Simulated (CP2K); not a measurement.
# C2H5BO (SMILES BCC=O) at AM1

Aim: the vertical singlet–triplet gap of C2H5BO at AM1, from 2 runs. 

The calculation is run with CP2K 2026.2.

2 further runs of the same task are left out: 2 set aside as unsound or not needed.

**1. The system as given**

C2H5BO: 9 atoms, total charge 0, spin state singlet. SMILES: `BCC=O`. Geometry: relaxed at GFN2-xTB. This is one conformer, not always the lowest.

Bond lengths: B1–C2 1.576 Å, C2–C3 1.493 Å, C3–O4 1.200 Å, B1–H5 1.167 Å, B1–H6 1.168 Å, C2–H7 1.094 Å, C2–H8 1.090 Å, C3–H9 1.108 Å. Some angles: B1–C2–C3 112.0°, C2–C3–O4 125.1°, B1–C2–H7 105.2°, B1–C2–H8 113.6°, C3–C2–H7 107.6°, C3–C2–H8 109.7°, C2–B1–H5 119.6°, C2–B1–H6 119.9°, C2–C3–H9 113.9°, O4–C3–H9 121.0°.

**2. The energy at AM1**

Input file molecule.xyz:

```xyz
9

B     -0.239700     0.970180    -0.855790
C      0.160590    -0.454930    -0.315700
C      0.030290    -0.546890     1.169240
O     -0.769330    -1.225580     1.751430
H     -0.734020     1.069830    -1.907740
H     -0.013300     1.920310    -0.216040
H      1.220540    -0.568220    -0.562860
H     -0.389660    -1.270760    -0.784760
H      0.734590     0.106060     1.722210
```

Input file gas.inp:

```
&FORCE_EVAL
   METHOD QUICKSTEP
   &DFT
      &QS
         METHOD AM1
         EPS_DEFAULT 1.0E-10
         &SE
            &COULOMB
               CUTOFF [angstrom] 50
               RC_RANGE [angstrom] 0
            &END
            &EXCHANGE
               CUTOFF [angstrom] 50
               RC_RANGE [angstrom] 0
            &END
         &END
      &END
      &POISSON
         PERIODIC NONE
         POISSON_SOLVER ANALYTIC
      &END
      &SCF
         SCF_GUESS ATOMIC
         EPS_SCF 1.0E-07
         MAX_SCF 100
         ADDED_MOS 2
         &DIAGONALIZATION
            ALGORITHM STANDARD
         &END
         &MIXING
            METHOD DIRECT_P_MIXING
            ALPHA 0.4
         &END
      &END
      &PRINT
         &MOMENTS
            PERIODIC F
            REFERENCE COM
            MAX_MOMENT 1
         &END
         &MO ON
            ENERGIES T
            OCCUPATION_NUMBERS T
            NDIGITS 6
            &EACH
               QS_SCF 0
            &END
            ADD_LAST NUMERIC
         &END
         &HIRSHFELD OFF
         &END
      &END
   &END
   &SUBSYS
      &CELL
         ABC 18 19.2 19.7
         PERIODIC NONE
      &END
      &TOPOLOGY
         COORD_FILE_NAME molecule.xyz
         COORD_FILE_FORMAT XYZ
         &CENTER_COORDINATES
         &END
      &END
   &END
&END
&GLOBAL
   PROJECT gas
   RUN_TYPE ENERGY
   PRINT_LEVEL MEDIUM
&END
```

Command:

```
$ OMP_NUM_THREADS=1 cp2k.psmp -i gas.inp -o gas.out
```

Output:

```text
CP2K| version string:                                       CP2K version 2026.2
[...]
 GLOBAL| Method name                                                        CP2K
[...]
 GLOBAL| Run type                                                         ENERGY
[...]
                             - Atoms:                                          9
[...]
                             - Spherical basis functions:                     21
[...]
 Number of electrons:                                                         22
[...]
     1 P_Mix/Diag. 0.40E+00    0.0     0.78598347       -19.9027896869 -1.99E+01
[...]
    22 DIIS/Diag.  0.38E-07    0.0     0.00000004       -26.2351656996  3.55E-15
  *** SCF run converged in    22 steps ***
  Core-core repulsion energy [eV]:                           1272.57260748502290
  Core Hamiltonian energy [eV]:                             -1117.33696840143762
  Two-electron integral energy [eV]:                        -1738.26160695265162
  Electronic energy [eV]:                                   -1986.46777187776343
  Total energy [eV]:                                         -713.89516439274053
  Atomic reference energy [eV]:                               713.01550323186154
  Heat of formation [kcal/mol]:                               -20.28546988352740
[...]
 SE_DIPOLE| Moment [Debye]         -1.74272164      -1.17382254       1.46209709
 SE_DIPOLE| Derivative [a.u.]       0.00000000       0.00000000       0.00000000
 ENERGY| Total FORCE_EVAL ( QS ) energy [hartree]            -26.235165699620786
[...]
```

Run time: 0.22 s. Hardware: 1 thread of Arm Neoverse V2, shared host.

**3. The triplet**

molecule.xyz is that of step 2.

Input file molecule.inp:

```
&GLOBAL
  PROJECT molecule
  RUN_TYPE ENERGY
  PRINT_LEVEL MEDIUM
&END GLOBAL

&FORCE_EVAL
  METHOD Quickstep
  &DFT
    MULTIPLICITY 3
    UNRESTRICTED_KOHN_SHAM T
    &QS
      METHOD AM1
      EPS_DEFAULT 1.0E-10
      &SE
        &COULOMB
          CUTOFF [angstrom] 50
          RC_RANGE [angstrom] 0
        &END COULOMB
        &EXCHANGE
          CUTOFF [angstrom] 50
          RC_RANGE [angstrom] 0
        &END EXCHANGE
      &END SE
    &END QS
    &POISSON
      PERIODIC NONE
      POISSON_SOLVER ANALYTIC
    &END POISSON
    &SCF
      SCF_GUESS ATOMIC
      EPS_SCF 1.0E-07
      MAX_SCF 80
      &DIAGONALIZATION
        ALGORITHM STANDARD
      &END DIAGONALIZATION
      &MIXING
        METHOD DIRECT_P_MIXING
        ALPHA 0.4
      &END MIXING
    &END SCF
    &PRINT
      &MOMENTS
        PERIODIC F
        REFERENCE COM
        MAX_MOMENT 1
      &END MOMENTS
      &MO ON
        ENERGIES T
        OCCUPATION_NUMBERS T
        NDIGITS 6
        &EACH
          QS_SCF 0
        &END EACH
        ADD_LAST NUMERIC
      &END MO
      &HIRSHFELD OFF
      &END HIRSHFELD
    &END PRINT
  &END DFT
  # atoms, cell and kinds
  &SUBSYS
    # box in angstrom
    &CELL
      ABC 18 19.2 19.7
      PERIODIC NONE
    &END CELL
    &TOPOLOGY
      COORD_FILE_NAME molecule.xyz
      COORD_FILE_FORMAT XYZ
      &CENTER_COORDINATES
      &END CENTER_COORDINATES
    &END TOPOLOGY
  &END SUBSYS
&END FORCE_EVAL
```

Command:

```
$ OMP_NUM_THREADS=1 cp2k.psmp molecule.inp > molecule.out
```

Output:

```text
CP2K| version string:                                       CP2K version 2026.2
[...]
 GLOBAL| Method name                                                        CP2K
[...]
 GLOBAL| Run type                                                         ENERGY
[...]
                             - Atoms:                                          9
[...]
                             - Spherical basis functions:                     21
[...]
 Number of electrons:                                                         12
[...]
     1 P_Mix/Diag. 0.40E+00    0.0     0.40024616       -19.9027896869 -1.99E+01
[...]
    29 DIIS/Diag.  0.71E-07    0.0     0.00000008       -26.1418711845 -3.20E-13
  *** SCF run converged in    29 steps ***
  Core-core repulsion energy [eV]:                           1272.57260748502290
  Core Hamiltonian energy [eV]:                             -1107.84828679586599
  Two-electron integral energy [eV]:                        -1752.16162443651274
  Electronic energy [eV]:                                   -1983.92909901412236
  Total energy [eV]:                                         -711.35649152909946
  Atomic reference energy [eV]:                               713.01550323186154
  Heat of formation [kcal/mol]:                                38.25772175637695
[...]
 SE_DIPOLE| Moment [Debye]         -1.25469296      -0.82175587       0.95327688
 SE_DIPOLE| Derivative [a.u.]       0.00000000       0.00000000       0.00000000
 ENERGY| Total FORCE_EVAL ( QS ) energy [hartree]            -26.141871184464058
[...]
```

It took 0.26 s on 1 thread of Arm Neoverse V2, shared host.

**4. What came out**

At AM1:

```
                                        quantity           value
                           singlet: total energy    -26.23517 Eh
                          singlet: dipole moment          2.56 D
                            singlet: HOMO energy       -10.51 eV
                            singlet: LUMO energy         0.91 eV
                          singlet: HOMO–LUMO gap        11.42 eV
                      singlet: heat of formation  -20.3 kcal/mol
                           triplet: total energy    -26.14187 Eh
                          triplet: dipole moment          1.78 D
     triplet: HOMO energy (highest over α and β)        -7.86 eV
                      triplet: heat of formation   38.3 kcal/mol
vertical energy of the triplet above the singlet        2.539 eV
```

What this shows: At this shape the triplet lies 2.54 eV (59 kcal/mol) above the singlet.
